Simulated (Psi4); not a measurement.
# PBE/def2-SVP run of C2H3ClSi (SMILES ClC1=C[SiH2]1)

What is the energy change on altering one bond length of C2H3ClSi at PBE/def2-SVP? 

Program for the calculation: Psi4 1.11.

## Step 1: The system as given

C2H3ClSi: 7 atoms, total charge 0, spin state singlet. SMILES: `ClC1=C[SiH2]1`. Geometry: relaxed at PBE0-D4/def2-TZVP.

Bond lengths: Cl1–C2 1.700 Å, C2–C3 1.327 Å, C2–Si4 1.804 Å, C3–Si4 1.819 Å, C3–H5 1.082 Å, Si4–H6 1.482 Å, Si4–H7 1.482 Å. Some angles: Cl1–C2–C3 135.8°, Cl1–C2–Si4 155.1°, C3–C2–Si4 69.2°, C2–C3–Si4 67.9°, C2–Si4–C3 43.0°, C2–C3–H5 137.0°, Si4–C3–H5 155.1°, C2–Si4–H6 121.6°, C2–Si4–H7 121.6°, C3–Si4–H6 121.6°.

## Step 2: Energy and forces at PBE/def2-SVP

calc.py

```python
import psi4

psi4.set_memory('1600 MB')
psi4.set_num_threads(1)
psi4.core.set_output_file('run.log', False)

geom = psi4.geometry("""
Cl    -1.169200    -2.293300     0.411500
C     -0.358000    -0.819900     0.163200
C      0.836800    -0.330000     0.466700
Si    -0.185900     0.871600    -0.438900
H      1.727500    -0.673800     0.975600
H     -0.837800     2.011300     0.248800
H      0.047800     1.166200    -1.872600
units angstrom
symmetry c1
""")

psi4.set_options({
    'reference': 'rks',
    'puream': True,
    'e_convergence': 1e-09,
    'd_convergence': 1e-08,
    'scf_type': 'pk',
    'dft_radial_points': 99,
    'dft_spherical_points': 590,
})

energy_value = psi4.gradient("pbe/def2-SVP", molecule=geom)
print('gradient / Eh bohr^-1')
print(energy_value.np.round(6))
```

The run is started by

```sh
$ python calc.py
```

run.log:

```text
[...]
  Running in c1 symmetry.
[...]
  Nuclear repulsion =  179.922318629891919
[...]
  Multiplicity = 1
[...]
  Nalpha       = 23
  Nbeta        = 23
[...]
    Number of basis functions: 79
[...]
   @RKS iter   1:  -826.40845481178167    4.31403e-01   1.15832e-02 DIIS/ADIIS
[...]
   @RKS iter  12:  -826.89560606683494   -3.29692e-12   5.39140e-09 DIIS
[...]
    Orbital Energies [Eh]
    ---------------------
    Doubly Occupied:
       1A   -100.651176     2A    -65.416571     3A     -9.951876
       4A     -9.913063     5A     -9.187263     6A     -7.018572
       7A     -7.007582     8A     -7.006015     9A     -5.070954
      10A     -3.485947    11A     -3.485632    12A     -3.483906
      13A     -0.804082    14A     -0.717271    15A     -0.494289
      16A     -0.471322    17A     -0.425028    18A     -0.355327
      19A     -0.342415    20A     -0.309828    21A     -0.270150
      22A     -0.242330    23A     -0.237732
[...]
  @RKS Final Energy:  -826.89560606683494
   => Energetics <=
    Nuclear Repulsion Energy =            179.9223186298919188
    One-Electron Energy =               -1497.9267916950802828
    Two-Electron Energy =                 551.7561491577188235
    DFT Exchange-Correlation Energy =     -60.6472821593652966
    Empirical Dispersion Energy =           0.0000000000000000
    VV10 Nonlocal Energy =                  0.0000000000000000
    Total Energy =                       -826.8956060668349437
[...]
 Multipole Moments:
 ------------------------------------------------------------------------------------
     Multipole            Electronic (a.u.)      Nuclear  (a.u.)        Total (a.u.)
 ------------------------------------------------------------------------------------
 L = 1.  Multiply by 2.5417464519 to convert [e a0] to [Debye]
 Dipole X            :         -2.5469873            2.7853499            0.2383626
 Dipole Y            :         -5.6312327            5.8962282            0.2649955
 Dipole Z            :          1.1801788           -1.1862244           -0.0060457
 Magnitude           :                                                    0.3564770
[...]
  -Total Gradient:
     Atom            X                  Y                   Z
    ------   -----------------  -----------------  -----------------
       1        0.005708742132     0.008728463843    -0.001098105383
       2        0.013730544089     0.011378248896     0.001211225103
       3       -0.013351522414    -0.003908807489    -0.004028812263
       4        0.003105230745    -0.012585533391     0.006317634996
       5       -0.010848006196     0.003055689459    -0.005740744158
       6        0.002879352938    -0.005292188013    -0.003245391656
       7       -0.001224192710    -0.001369913693     0.006581883703
[...]
```

The script printed:

```text
gradient / Eh bohr^-1
[[ 0.005709  0.008728 -0.001098]
 [ 0.013731  0.011378  0.001211]
 [-0.013352 -0.003909 -0.004029]
 [ 0.003105 -0.012586  0.006318]
 [-0.010848  0.003056 -0.005741]
 [ 0.002879 -0.005292 -0.003245]
 [-0.001224 -0.00137   0.006582]]
```

Wall time 15 s (1 thread of Intel Xeon Platinum 8488C (Sapphire Rapids), shared host); peak memory 1 GiB.

## Step 3: The distorted shape

calc.dat

```
memory 1.6 GB

molecule system {
  Cl    -1.881732    -2.018271     0.004396
  C     -1.070532    -0.544871    -0.243904
  C      0.124268    -0.054971     0.059596
  Si    -0.898432     1.146629    -0.846004
  H      1.727500    -0.673800     0.975600
  H     -1.550332     2.286329    -0.158304
  H     -0.664732     1.441229    -2.279704
  symmetry c1
}

set basis def2-SVP
set reference rks
set puream true
set e_convergence 1e-09
set d_convergence 1e-08
set scf_type pk
set dft_radial_points 99
set dft_spherical_points 590

result, w = gradient("pbe", return_wfn=True)
oeprop(w, "MAYER_INDICES", "MULLIKEN_CHARGES", "LOWDIN_CHARGES")
```

The run is started by

```sh
$ psi4 -i calc.dat -o calc.out -n 1
```

calc.out:

```text
[...]
  Running in c1 symmetry.
[...]
  Nuclear repulsion =  177.189739206301880
[...]
  Multiplicity = 1
[...]
  Nalpha       = 23
  Nbeta        = 23
[...]
    Number of basis functions: 79
[...]
   @RKS iter   1:  -826.18338374694815    4.92983e-01   1.20558e-02 DIIS/ADIIS
[...]
   @RKS iter  14:  -826.77909057859915   -6.70752e-12   4.63098e-09 DIIS
[...]
    Orbital Energies [Eh]
    ---------------------
    Doubly Occupied:
       1A   -100.659765     2A    -65.433421     3A     -9.962202
       4A     -9.946546     5A     -9.195739     6A     -7.027327
       7A     -7.015741     8A     -7.014556     9A     -5.087555
      10A     -3.503454    11A     -3.501851    12A     -3.500063
      13A     -0.812311    14A     -0.725001    15A     -0.480959
      16A     -0.459798    17A     -0.378577    18A     -0.363193
      19A     -0.327430    20A     -0.318438    21A     -0.271685
      22A     -0.247128    23A     -0.239232
[...]
  @RKS Final Energy:  -826.77909057859915
   => Energetics <=
    Nuclear Repulsion Energy =            177.1897392063018799
    One-Electron Energy =               -1492.0922895193152726
    Two-Electron Energy =                 548.6084563804947720
    DFT Exchange-Correlation Energy =     -60.4849966460806243
    Empirical Dispersion Energy =           0.0000000000000000
    VV10 Nonlocal Energy =                  0.0000000000000000
    Total Energy =                       -826.7790905785991526
[...]
 Multipole Moments:
 ------------------------------------------------------------------------------------
     Multipole            Electronic (a.u.)      Nuclear  (a.u.)        Total (a.u.)
 ------------------------------------------------------------------------------------
 L = 1.  Multiply by 2.5417464519 to convert [e a0] to [Debye]
 Dipole X            :         -3.6247463            3.4380118           -0.1867345
 Dipole Y            :         -5.2589292            5.6443084            0.3853792
 Dipole Z            :          0.5818640           -0.8133271           -0.2314631
 Magnitude           :                                                    0.4867875
[...]
  -Total Gradient:
     Atom            X                  Y                   Z
    ------   -----------------  -----------------  -----------------
       1        0.008532241526     0.005162527300     0.001501258152
       2       -0.002032251096     0.030723198464    -0.013077610430
       3       -0.062341698535     0.012931734425    -0.031191416755
       4       -0.003700221801    -0.022655660226     0.007488973978
       5        0.055899667247    -0.019800858694     0.031232752746
       6        0.003778062835    -0.005047447158    -0.002664169686
       7       -0.000135807549    -0.001306895474     0.006707584673
[...]
  Mulliken Charges: (a.u.)
   Center  Symbol    Alpha    Beta     Spin     Total
       1    CL     8.52320  8.52320  0.00000 -0.04640
       2     C     3.01747  3.01747  0.00000 -0.03494
       3     C     3.07729  3.07729  0.00000 -0.15457
       4    SI     6.84957  6.84957  0.00000  0.30086
       5     H     0.48738  0.48738  0.00000  0.02523
       6     H     0.52254  0.52254  0.00000 -0.04509
       7     H     0.52254  0.52254  0.00000 -0.04509
   Total alpha = 23.00000, Total beta = 23.00000, Total charge = -0.00000
  Lowdin Charges: (a.u.)
[...]
```

Wall time 16 s (1 thread of Intel Xeon Platinum 8488C (Sapphire Rapids), shared host); peak memory 0.99 GiB.

## Step 4: Outcome

At PBE/def2-SVP:

```
                                                         quantity          value
                                        first shape: total energy  -826.89561 Eh
                                       first shape: dipole moment         0.91 D
                                         first shape: HOMO energy       -6.47 eV
                                         first shape: LUMO energy       -1.22 eV
                                       first shape: HOMO–LUMO gap        5.25 eV
                            first shape: largest force on an atom     0.919 eV/Å
                                    distorted shape: total energy  -826.77909 Eh
                                   distorted shape: dipole moment         1.24 D
                                     distorted shape: HOMO energy       -6.51 eV
                                     distorted shape: LUMO energy       -3.29 eV
                                   distorted shape: HOMO–LUMO gap        3.22 eV
                        distorted shape: largest force on an atom     3.646 eV/Å
energy change with the C3–H5 bond stretched from 1.082 to 1.947 Å       3.171 eV
```

In words: One bond (distorted shape) is far stretched, which a spin-restricted single reference describes badly; a broken-symmetry solution may lie lower. With the C3–H5 bond stretched from 1.082 to 1.947 Å the energy rises by 3.17 eV (73 kcal/mol). The first shape isn't relaxed at this level, so the change isn't measured from a minimum. A restricted reference can't describe the breaking bond well at this length. The largest force (first shape) is 0.92 eV/Å: the shape isn't a stationary point for this species at this level. Mulliken charges (distorted shape) run from -0.15 on C3 to +0.30 on Si4; they depend strongly on the basis.
